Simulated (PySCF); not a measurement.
# C₆H₇N: a tour of settings, part 2 of 2

PySCF 2.14.0. Atoms count from 0.

## 5. Excited states and response: CAM-B3LYP/6-31G-J in acetonitrile

Job settings and geometry (Å):

```
{"job": {"kind": "uv", "xc": "CAM-B3LYP", "basis": "6-31G-J", "solvent": "acetonitrile", "nstates": 6, "ntriplets": 0, "tda": true, "scf": {"conv": 1e-06}}, "charge": 0, "multiplicity": 1}
C      2.562099    -0.930870     0.425768
C      1.453450    -0.498629     0.554623
C      0.109928     0.024805     0.667330
C     -0.929294    -0.870303    -0.041443
C     -1.563934     0.091188    -1.005662
N     -1.105341     1.261000    -1.020124
C     -0.035901     1.395053    -0.068452
H      3.536368    -1.306997     0.327966
H     -0.134523     0.140348     1.727035
H     -0.461108    -1.697370    -0.579783
H     -1.666767    -1.287864     0.645202
H     -2.368713    -0.198653    -1.662846
H      0.876488     1.665203    -0.607253
H     -0.273427     2.212617     0.615473
```

With the program's defaults for keys left out, this is: TDA CAM-B3LYP/6-31G-J, vertical, IEF-PCM acetonitrile (non-equilibrium linear response), core orbitals frozen in the response.

The log of the run:

```text
final grid: 115848 points
cycle   1  E = -287.2858231619  dE =  1.330e+00  |g| = 3.597e-01  |ddm| = 3.916e+00
cycle   2  E = -287.2888236330  dE = -3.000e-03  |g| = 3.993e-01  |ddm| = 9.088e-01
cycle   3  E = -287.3214613864  dE = -3.264e-02  |g| = 6.205e-02  |ddm| = 3.742e-01
cycle   4  E = -287.3223095745  dE = -8.482e-04  |g| = 2.558e-02  |ddm| = 9.595e-02
cycle   5  E = -287.3224658579  dE = -1.563e-04  |g| = 6.407e-03  |ddm| = 3.337e-02
cycle   6  E = -287.3224742155  dE = -8.358e-06  |g| = 2.624e-03  |ddm| = 8.226e-03
cycle   7  E = -287.3224759719  dE = -1.756e-06  |g| = 8.886e-04  |ddm| = 4.135e-03
cycle   8  E = -287.3224761727  dE = -2.008e-07  |g| = 1.871e-04  |ddm| = 1.214e-03
converged SCF energy = -287.3224761727

Static polarisability (au): isotropic 73.482, principal 53.720 74.377 92.350

Singlet excitations
state   eV       nm        f      main configurations
  1   5.6562    219.2   0.00636   H->L 0.80, H-3->L 0.16
  2   7.0166    176.7   0.00041   H-1->L+2 0.33, H->L+1 0.30, H-3->L+1 0.17
  3   7.2975    169.9   0.00107   H-1->L+2 0.39, H->L+1 0.20, H-3->L+1 0.10
  4   7.3144    169.5   0.01175   H-1->L+1 0.35, H->L+2 0.23, H-1->L+2 0.14
  5   8.0158    154.7   0.01695   H-1->L 0.81
  6   8.1873    151.4   0.00772   H-3->L 0.67, H->L 0.16
```

It took 10 s on 1 thread of Intel Xeon Platinum 8488C, shared host; peak memory 0.7 GiB.

The orbitals next to the gap, with their largest atomic shares:

| orbital | eV | atoms |
| --- | --- | --- |
| HOMO−3 | -9.53 | N5 29 %, C0 25 %, C1 24 % |
| HOMO−2 | -9.46 | N5 32 %, C4 23 %, C6 8 % |
| HOMO−1 | -9.08 | C0 48 %, C1 36 %, H8 5 % |
| HOMO | -8.44 | N5 44 %, C0 20 %, C1 10 % |
| LUMO | 1.59 | C4 50 %, N5 40 % |
| LUMO+1 | 2.90 | C0 36 %, C1 31 %, H8 13 % |
| LUMO+2 | 3.03 | C0 42 %, C1 37 %, C6 8 % |

With each of the 6 states as a Gaussian band of 0.4 eV half-width at 1/e, the curve within the window shown has maxima at 219 nm (ε 260), 168 nm (ε 570), 154 nm (ε 980) L/(mol cm). Beyond the last state computed it falls off for lack of states. The curve at chosen wavelengths:

```json
{"nm": "146", "ε (L/mol/cm)": "349"}
{"nm": "150", "ε (L/mol/cm)": "775"}
{"nm": "154", "ε (L/mol/cm)": "976"}
{"nm": "158", "ε (L/mol/cm)": "808"}
{"nm": "162", "ε (L/mol/cm)": "605"}
{"nm": "166", "ε (L/mol/cm)": "569"}
{"nm": "170", "ε (L/mol/cm)": "555"}
{"nm": "174", "ε (L/mol/cm)": "434"}
{"nm": "178", "ε (L/mol/cm)": "258"}
{"nm": "182", "ε (L/mol/cm)": "119"}
{"nm": "186", "ε (L/mol/cm)": "45"}
{"nm": "190", "ε (L/mol/cm)": "16"}
{"nm": "194", "ε (L/mol/cm)": "13"}
{"nm": "197", "ε (L/mol/cm)": "22"}
{"nm": "201", "ε (L/mol/cm)": "51"}
{"nm": "205", "ε (L/mol/cm)": "100"}
{"nm": "209", "ε (L/mol/cm)": "161"}
{"nm": "213", "ε (L/mol/cm)": "218"}
{"nm": "217", "ε (L/mol/cm)": "253"}
{"nm": "221", "ε (L/mol/cm)": "254"}
{"nm": "225", "ε (L/mol/cm)": "225"}
{"nm": "229", "ε (L/mol/cm)": "178"}
{"nm": "233", "ε (L/mol/cm)": "127"}
{"nm": "237", "ε (L/mol/cm)": "83"}
{"nm": "241", "ε (L/mol/cm)": "50"}
{"nm": "245", "ε (L/mol/cm)": "28"}
```

Further results of this job:

| property | computed |
| --- | --- |
| dipole moment (D) | 2.54 |
| polarisability (Å³) | 10.89 |
| HOMO–LUMO gap (eV) | 10.03 |
| −ε(HOMO) (eV) | 8.44 |

## 6. J couplings: mPW1PW91/3-21G

Same as in step 5 but for these lines:

```diff
@@ -1,2 +1,2 @@
-{"job": {"kind": "uv", "xc": "CAM-B3LYP", "basis": "6-31G-J", "solvent": "acetonitrile", "nstates": 6, "ntriplets": 0, "tda": true, "scf": {"conv": 1e-06}}, "charge": 0, "multiplicity": 1}
+{"job": {"kind": "j", "xc": "mPW1PW91", "basis": "3-21G"}, "charge": 0, "multiplicity": 1}
 C      2.562099    -0.930870     0.425768
```

Level: mPW1PW91/3-21G indirect spin-spin coupling, non-relativistic, gas phase.

The log of the run:

```text
coarse grid: 11920 points
cycle   1  E = -285.8125619982  dE =  1.010e+00  |g| = 3.288e-01  |ddm| = 4.178e+00
cycle   2  E = -285.7954068560  dE =  1.716e-02  |g| = 4.535e-01  |ddm| = 9.680e-01
cycle   3  E = -285.8407177064  dE = -4.531e-02  |g| = 1.039e-01  |ddm| = 5.483e-01
cycle   4  E = -285.8431616413  dE = -2.444e-03  |g| = 2.634e-02  |ddm| = 1.342e-01
cycle   5  E = -285.8432774778  dE = -1.158e-04  |g| = 1.552e-02  |ddm| = 4.202e-02
cycle   6  E = -285.8433342844  dE = -5.681e-05  |g| = 2.865e-03  |ddm| = 1.524e-02
cycle   7  E = -285.8433363184  dE = -2.034e-06  |g| = 7.248e-04  |ddm| = 3.852e-03
final grid: 115848 points
cycle   8  E = -285.8556533376  dE = -2.164e-05  |g| = 3.948e-03  |ddm| = 2.074e-02
cycle   9  E = -285.8556541725  dE = -8.349e-07  |g| = 3.625e-03  |ddm| = 9.599e-03
cycle  10  E = -285.8556574945  dE = -3.322e-06  |g| = 3.933e-04  |ddm| = 4.805e-03
cycle  11  E = -285.8556575247  dE = -3.022e-08  |g| = 1.829e-04  |ddm| = 5.594e-04
cycle  12  E = -285.8556575311  dE = -6.470e-09  |g| = 8.683e-05  |ddm| = 2.390e-04
cycle  13  E = -285.8556575330  dE = -1.891e-09  |g| = 1.299e-05  |ddm| = 9.349e-05
cycle  14  E = -285.8556575331  dE = -2.933e-11  |g| = 5.876e-06  |ddm| = 2.161e-05
converged SCF energy = -285.8556575331

Indirect spin-spin couplings (Hz)
  i      j    bonds     total        FC       PSO       DSO        SD
  0 C    1 C    1    134.960   129.907     4.937     0.117         -
  0 C    2 C    2      2.554     2.879    -0.207    -0.118         -
  0 C    3 C    3      3.290     3.308     0.034    -0.051         -
  0 C    6 C    3      3.177     3.161     0.063    -0.046         -
  0 C    7 H    1    165.740   165.879    -0.754     0.615         -
  0 C    8 H    3      5.499     5.541     0.372    -0.414         -
  0 C    9 H    4     -0.224    -0.088    -0.120    -0.016         -
  0 C   10 H    4     -0.207    -0.048     0.143    -0.301         -
  0 C   11 H    5      0.278     0.422     0.120    -0.264         -
  0 C   12 H    4     -0.278    -0.153    -0.120    -0.004         -
  1 C    2 C    1     53.935    54.841    -1.190     0.284         -
  1 C    3 C    2     -4.156    -4.132    -0.071     0.047         -
  1 C    4 C    3      1.509     1.529     0.009    -0.029         -
  1 C    5 N    3     -0.010    -0.046     0.008     0.015     0.012
  1 C    6 C    2     -3.571    -3.552    -0.074     0.055         -
  1 C    7 H    2     19.656    17.153     3.665    -1.161         -
  1 C    8 H    2    -10.630   -10.587    -0.051     0.008         -
  1 C    9 H    3      6.291     6.024    -0.045     0.311         -
  1 C   10 H    3      2.661     2.751     0.122    -0.213         -
  1 C   11 H    4     -0.510    -0.360     0.144    -0.294         -
  1 C   12 H    3      5.315     5.037    -0.048     0.326         -
  1 C   13 H    3      2.523     2.603     0.119    -0.199         -
  2 C    3 C    1     36.235    36.057    -0.086     0.264         -
  2 C    4 C    2      3.366     3.457    -0.141     0.050         -
  2 C    5 N    2      0.355     0.146     0.210    -0.009     0.009
  2 C    6 C    1     27.343    27.038     0.035     0.271         -
  2 C    7 H    3      2.924     3.221     0.139    -0.436         -
  2 C    8 H    1    115.085   113.010     0.884     1.191         -
  2 C    9 H    2     -4.238    -4.258     0.048    -0.028         -
  2 C   10 H    2     -3.117    -3.119     0.044    -0.043         -
  2 C   11 H    3      2.140     2.376     0.217    -0.453         -
  2 C   12 H    2     -2.505    -2.528     0.034    -0.012         -
  2 C   13 H    2     -1.035    -1.040     0.030    -0.025         -
  3 C    4 C    1     27.166    27.979    -1.069     0.257         -
  3 C    5 N    2      2.320     1.648     0.643     0.010     0.019
  3 C    6 C    2      4.113     4.235    -0.153     0.031         -
  3 C    7 H    4     -2.071    -1.872     0.043    -0.242         -
  3 C    8 H    2     -4.607    -4.636     0.073    -0.043         -
  3 C    9 H    1    108.262   106.364     0.879     1.018         -
  3 C   10 H    1    106.770   104.831     0.951     0.987         -
  3 C   11 H    2     10.416    10.698    -0.010    -0.272         -
  3 C   12 H    3     -0.844    -0.640     0.092    -0.296         -
  3 C   13 H    3     -0.188     0.025     0.122    -0.335         -
  4 C    5 N    1     -4.404    -8.633     5.888    -0.093    -1.566
  4 C    6 C    2     -4.004    -3.687    -0.304    -0.014         -
  4 C    8 H    3      0.916     1.173     0.012    -0.270         -
  4 C    9 H    2     -7.296    -7.251    -0.033    -0.012         -
  4 C   10 H    2     -6.499    -6.408    -0.046    -0.044         -
  4 C   11 H    1    128.389   127.403    -0.069     1.055         -
  4 C   12 H    3      8.247     8.752    -0.082    -0.422         -
  4 C   13 H    3      7.981     8.498    -0.051    -0.465         -
  5 N    6 C    1      4.594     4.025     0.966    -0.107    -0.289
  5 N    8 H    3      0.140    -0.108     0.102     0.124     0.023
  5 N    9 H    3     -2.639    -3.002     0.169     0.157     0.036
  5 N   10 H    3     -2.418    -2.796     0.168     0.172     0.039
  5 N   11 H    2     -6.093    -7.464     1.171     0.190     0.009
  5 N   12 H    2      1.266     1.099     0.172     0.014    -0.018
  5 N   13 H    2      0.825     0.614     0.207     0.024    -0.019
  6 C    7 H    4     -1.947    -1.769     0.052    -0.230         -
  6 C    8 H    2     -3.935    -3.972     0.039    -0.001         -
  6 C    9 H    3     -0.289    -0.087     0.082    -0.284         -
  6 C   10 H    3      0.559     0.767     0.116    -0.324         -
  6 C   11 H    3     12.610    13.084     0.129    -0.603         -
  6 C   12 H    1    113.428   111.855     0.504     1.069         -
  6 C   13 H    1    111.626   110.020     0.566     1.040         -
  7 H    8 H    4     -4.250    -3.192     0.446    -1.503         -
  7 H    9 H    5     -0.335     0.190     0.005    -0.531         -
  7 H   10 H    5     -0.608     0.138     0.346    -1.092         -
  7 H   11 H    6     -0.818    -0.223     0.307    -0.903         -
  7 H   12 H    5     -0.327     0.173    -0.001    -0.499         -
  7 H   13 H    5     -0.677     0.060     0.337    -1.074         -
  8 H    9 H    3      3.362     4.514     0.867    -2.020         -
  8 H   10 H    3      9.033     8.742    -0.324     0.615         -
  8 H   11 H    4     -1.299    -0.281     0.751    -1.769         -
  8 H   12 H    3      2.943     4.065     0.825    -1.947         -
  8 H   13 H    3      7.858     7.514    -0.347     0.691         -
  9 H   10 H    2    -17.777   -16.928     1.066    -1.914         -
  9 H   11 H    3      1.356     1.822     0.282    -0.748         -
  9 H   12 H    4      1.862     2.438     0.335    -0.911         -
  9 H   13 H    4      2.337     3.504     0.879    -2.046         -
 10 H   11 H    3      1.314     1.770     0.287    -0.742         -
 10 H   12 H    4      2.379     3.542     0.881    -2.045         -
 10 H   13 H    4      1.034     1.711     0.448    -1.126         -
 11 H   12 H    4     -4.766    -3.439     0.649    -1.977         -
 11 H   13 H    4     -4.512    -3.149     0.675    -2.038         -
 12 H   13 H    2    -18.031   -17.137     0.908    -1.802         -
```

Wall time 7.7 s (1 thread of Intel Xeon Platinum 8488C, shared host); peak memory 0.5 GiB.

The basis is not made for couplings: without tight functions at the nuclei these values are rough.

In short: J(C0,H7) 165.7 Hz, J(C0,C1) 135.0 Hz, J(C4,H11) 128.4 Hz.

## 7. Side by side: spin-spin couplings

Couplings (Hz), with basis size and wall time:

| run | C0–H7 | C4–H11 | C1–C2 | C2–H8 | C6–H12 | C6–H13 | C0–C1 | functions | time |
| --- | --- | --- | --- | --- | --- | --- | --- | --- | --- |
| PBE0/aug-cc-pVDZ | 285.8 | 190.2 | 144.9 | 143.3 | 140.7 | 138.0 | 135.9 | 224 | 38 s |
| mPW1PW91/3-21G | 165.7 | 128.4 | 53.9 | 115.1 | 113.4 | 111.6 | 135.0 | 77 | 7.7 s |

## 8. Side by side: NMR shifts

Shifts (ppm) of some atoms, chosen among heavy atoms and hydrogens apart, with basis size and wall time:

| run | C4 | C1 | C6 | C2 | H13 | H8 | N5 | functions | time |
| --- | --- | --- | --- | --- | --- | --- | --- | --- | --- |
| LDA/STO-3G | 125.5 | 68.1 | 66.1 | 36.2 | 4.21 | 2.60 | 288.2 | 42 | 8.2 s |
| PBE0/pcSseg-1 in chloroform | 172.3 | 96.5 | 76.4 | 26.2 | 4.76 | 3.08 | 372.8 | 154 | 18 s |

## 9. What came out

This closing draws on all 2 parts.

```
                                        quantity                                            value
largest coupling of the table (PBE0/aug-cc-pVDZ)                          1J(C,H) C0–H7, 285.8 Hz
             13C shifts against TMS (LDA/STO-3G)          125.5, 68.1, 68.0, 66.1, 48.1, 36.2 ppm
              1H shifts against TMS (LDA/STO-3G)     7.29, 4.21, 4.17, 2.81, 2.80, 2.60, 2.16 ppm
             15N shifts against NH3 (LDA/STO-3G)                                        288.2 ppm
           surface potential, least and greatest                               -1.89 V and 0.98 V
              lowest singlet (CAM-B3LYP/6-31G-J)                      5.66 eV (219 nm), f = 0.006
        brightest single state of those computed                      state 5, 8.02 eV, f = 0.017
         range of J(C0,H7), mean over like pairs                                165.7 to 285.8 Hz
                        range of the shift of N5                               288.2 to 372.8 ppm
                   property runs in this session  5, of which 0 failed and 1 gave unsound results
```

What this shows: Single values in the summary come from the first run of each kind that ended normally (PBE0/aug-cc-pVDZ; LDA/STO-3G; CAM-B3LYP/6-31G-J), which need not be the best level. A minimal basis gives no usable values, so read them as a test of settings alone. Of the pairs tabulated at PBE0/aug-cc-pVDZ, C0–H7 couples most strongly (285.8 Hz; Fermi contact 286.7 Hz). Couplings across rotatable bonds belong to this one conformer; where others are populated, the observed values are averages. At LDA/STO-3G: Shielding is most anisotropic at N5 (span 601 ppm, paramagnetic term -305 ppm). The lowest singlet, at 5.66 eV, is HOMO→LUMO 0.80, HOMO−3→LUMO 0.16 and is weak; of the 6 states computed, the strongest absorption comes from state 5 at 8.02 eV. The basis of CAM-B3LYP/6-31G-J has no diffuse functions, so Rydberg states are missing and the high states are unreliable. The coupling C0–H7, as a mean over pairs of its kind, runs from 165.7 Hz (mPW1PW91/3-21G) to 285.8 Hz (PBE0/aug-cc-pVDZ). In ppm, N5 moves most: its shift spreads over 84.5 ppm, from 288.2 (LDA/STO-3G) to 372.8 (PBE0/pcSseg-1 in chloroform). A minimal basis is unusable for shieldings, so that end is no result. Couplings from bases without tight functions are rough.
